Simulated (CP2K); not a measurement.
# C2H4O2Si (SMILES C=C1O[SiH2]O1) at AM1

Aim: the vertical ionisation energy of C2H4O2Si at AM1, from 2 runs. 

The results are computed with CP2K 2026.2.

7 further runs of the same task are left out: 4 that didn't finish, 3 set aside as unsound or not needed.

## (1) The structure to begin with

C2H4O2Si has 9 atoms, charge 0, and is taken as a singlet. SMILES: `C=C1O[SiH2]O1`. The shape is that of a PBE0-D4/def2-TZVP optimisation.

Bond lengths: C1–C2 1.319 Å, C2–O3 1.381 Å, O3–Si4 1.676 Å, C2–O5 1.381 Å, Si4–O5 1.676 Å, C1–H6 1.079 Å, C1–H7 1.079 Å, Si4–H8 1.478 Å, Si4–H9 1.478 Å. Some angles: C1–C2–O3 128.1°, C1–C2–O5 128.1°, O3–C2–O5 103.9°, C2–O3–Si4 87.6°, O3–Si4–O5 80.9°, C2–O5–Si4 87.6°, C2–C1–H6 119.7°, C2–C1–H7 119.7°, O3–Si4–H8 115.3°, O3–Si4–H9 115.3°.

## (2) The energy at AM1

Input file qs.inp:

```
&GLOBAL
  PROJECT qs
  RUN_TYPE ENERGY
  PRINT_LEVEL MEDIUM
&END GLOBAL

&FORCE_EVAL
  METHOD QS
  &DFT
    &QS
      METHOD AM1
      EPS_DEFAULT 1.0E-10
      &SE
        &COULOMB
          CUTOFF [angstrom] 50
          RC_RANGE [angstrom] 0
        &END COULOMB
        &EXCHANGE
          CUTOFF [angstrom] 50
          RC_RANGE [angstrom] 0
        &END EXCHANGE
      &END SE
    &END QS
    &POISSON
      PERIODIC NONE
      POISSON_SOLVER ANALYTIC
    &END POISSON
    &SCF
      SCF_GUESS ATOMIC
      EPS_SCF 1.0E-06
      MAX_SCF 100
      ADDED_MOS 4
      &DIAGONALIZATION
        ALGORITHM STANDARD
      &END DIAGONALIZATION
      &MIXING
        METHOD DIRECT_P_MIXING
        ALPHA 0.4
      &END MIXING
    &END SCF
    # extra output
    &PRINT
      &MOMENTS
        PERIODIC F
        REFERENCE COM
        MAX_MOMENT 1
      &END MOMENTS
      &MO ON
        ENERGIES T
        OCCUPATION_NUMBERS T
        NDIGITS 6
        &EACH
          QS_SCF 0
        &END EACH
        ADD_LAST NUMERIC
      &END MO
      &HIRSHFELD OFF
      &END HIRSHFELD
    &END PRINT
  &END DFT
  &SUBSYS
    # vacuum box
    &CELL
      ABC 12.8 14.3 14.1
      PERIODIC NONE
    &END CELL
    &COORD
      UNIT bohr
      C      0.9964526     2.5671929    -2.1346346
      C      0.2972539     0.7239541    -0.6101926
      O     -1.1058677     0.8949743     1.5839684
      Si    -0.8314795    -2.2497190     1.8487191
      O      0.7968975    -1.8279321    -0.8354479
      H      0.4593924     4.4877216    -1.7092573
      H      2.1000526     2.1403038    -3.7953259
      H     -3.2146131    -3.6842101     1.5888817
      H      0.6691520    -3.1397800     4.0305969
    &END COORD
    &TOPOLOGY
      &CENTER_COORDINATES
      &END CENTER_COORDINATES
    &END TOPOLOGY
  &END SUBSYS
&END FORCE_EVAL
```

Command:

```console
OMP_NUM_THREADS=1 cp2k.psmp -i qs.inp > qs.out 2>&1
```

The log of the run:

```text
CP2K| version string:                                       CP2K version 2026.2
[...]
 GLOBAL| Method name                                                        CP2K
[...]
 GLOBAL| Run type                                                         ENERGY
[...]
                             - Atoms:                                          9
[...]
                             - Spherical basis functions:                     24
[...]
 Number of electrons:                                                         28
[...]
     1 P_Mix/Diag. 0.40E+00    0.0     0.69920287       -31.2148163217 -3.12E+01
[...]
    17 DIIS/Diag.  0.14E-06    0.0     0.00000022       -38.0184796953 -1.80E-12
  *** SCF run converged in    17 steps ***
  Core-core repulsion energy [eV]:                           2066.75263872765800
  Core Hamiltonian energy [eV]:                             -1683.49921029863276
  Two-electron integral energy [eV]:                        -2835.57774612169760
  Electronic energy [eV]:                                   -3101.28808335948133
  Total energy [eV]:                                        -1034.53544463182334
  Atomic reference energy [eV]:                              1032.14216573860631
  Heat of formation [kcal/mol]:                               -55.19032676482696
[...]
 SE_DIPOLE| Moment [Debye]          0.50975696       1.34224315      -1.10971795
 SE_DIPOLE| Derivative [a.u.]       0.00000000       0.00000000       0.00000000
 ENERGY| Total FORCE_EVAL ( QS ) energy [hartree]            -38.018479695311896
[...]
```

Wall time 0.24 s (1 thread of Arm Neoverse V2, shared host).

## (3) The doublet cation, same level

Input file calc.inp:

```
&GLOBAL
   PROJECT_NAME calc
   RUN_TYPE ENERGY
   PRINT_LEVEL MEDIUM
&END

&FORCE_EVAL
   METHOD Quickstep
   &DFT
      CHARGE 1
      MULTIPLICITY 2
      LSD T
      &QS
         METHOD AM1
         EPS_DEFAULT 1.0E-10
         &SE
            &COULOMB
               CUTOFF [angstrom] 50
               RC_RANGE [angstrom] 0
            &END
            &EXCHANGE
               CUTOFF [angstrom] 50
               RC_RANGE [angstrom] 0
            &END
         &END
      &END
      &POISSON
         PERIODIC NONE
         POISSON_SOLVER ANALYTIC
      &END
      ! self-consistent field
      &SCF
         SCF_GUESS ATOMIC
         EPS_SCF 1.0E-06
         MAX_SCF 100
         ADDED_MOS 4
         &DIAGONALIZATION
            ALGORITHM STANDARD
         &END
         &MIXING
            METHOD DIRECT_P_MIXING
            ALPHA 0.4
         &END
      &END
      ! extra output
      &PRINT
         &MOMENTS
            PERIODIC F
            REFERENCE COM
            MAX_MOMENT 1
         &END
         &MO ON
            ENERGIES T
            OCCUPATION_NUMBERS T
            NDIGITS 6
            &EACH
               QS_SCF 0
            &END
            ADD_LAST NUMERIC
         &END
         &HIRSHFELD OFF
         &END
      &END
   &END
   &SUBSYS
      ! box in angstrom
      &CELL
         ABC [angstrom] 12.8 14.3 14.1
         PERIODIC NONE
      &END
      &COORD
         UNIT bohr
         C      0.9964526     2.5671929    -2.1346346
         C      0.2972539     0.7239541    -0.6101926
         O     -1.1058677     0.8949743     1.5839684
         Si    -0.8314795    -2.2497190     1.8487191
         O      0.7968975    -1.8279321    -0.8354479
         H      0.4593924     4.4877216    -1.7092573
         H      2.1000526     2.1403038    -3.7953259
         H     -3.2146131    -3.6842101     1.5888817
         H      0.6691520    -3.1397800     4.0305969
      &END
      &TOPOLOGY
         &CENTER_COORDINATES
         &END
      &END
   &END
&END
```

Command:

```console
OMP_NUM_THREADS=1 cp2k.psmp -i calc.inp -o calc.out
```

The log of the run:

```text
CP2K| version string:                                       CP2K version 2026.2
[...]
 GLOBAL| Method name                                                        CP2K
[...]
 GLOBAL| Run type                                                         ENERGY
[...]
                             - Atoms:                                          9
[...]
                             - Spherical basis functions:                     24
[...]
 Number of electrons:                                                         14
[...]
     1 P_Mix/Diag. 0.40E+00    0.0     0.35398736       -30.7127537936 -3.07E+01
[...]
    20 DIIS/Diag.  0.28E-06    0.0     0.00000072       -37.6921369657 -2.03E-11
  *** SCF run converged in    20 steps ***
  Core-core repulsion energy [eV]:                           2066.75263872765800
  Core Hamiltonian energy [eV]:                             -1646.15396501965756
  Two-electron integral energy [eV]:                        -2892.50776210843333
  Electronic energy [eV]:                                   -3092.40784607387377
  Total energy [eV]:                                        -1025.65520734621623
  Atomic reference energy [eV]:                              1032.14216573860631
  Heat of formation [kcal/mol]:                               149.59282614346361
[...]
 SE_DIPOLE| Moment [Debye]         -0.38838980      -1.02490463       0.84787172
 SE_DIPOLE| Derivative [a.u.]       0.00000000       0.00000000       0.00000000
 ENERGY| Total FORCE_EVAL ( QS ) energy [hartree]            -37.692136965650697
[...]
```

Run time: 0.26 s. Hardware: 1 thread of Arm Neoverse V2, shared host.

## (4) Summary of results

At AM1:

| quantity | value |
| --- | --- |
| singlet C2H4O2Si: total energy | -38.01848 Eh |
| singlet C2H4O2Si: dipole moment | 1.81 D |
| singlet C2H4O2Si: HOMO energy | -9.34 eV |
| singlet C2H4O2Si: LUMO energy | -0.21 eV |
| singlet C2H4O2Si: HOMO–LUMO gap | 9.13 eV |
| singlet C2H4O2Si: heat of formation | -55.2 kcal/mol |
| doublet cation: total energy | -37.69214 Eh |
| doublet cation: HOMO energy (highest over α and β) | -16.29 eV |
| doublet cation: LUMO energy (lowest over α and β) | -8.47 eV |
| doublet cation: heat of formation | 149.6 kcal/mol |
| vertical ionisation energy (to the doublet cation) | 8.880 eV |

Removing an electron at fixed nuclei costs 8.88 eV (205 kcal/mol).
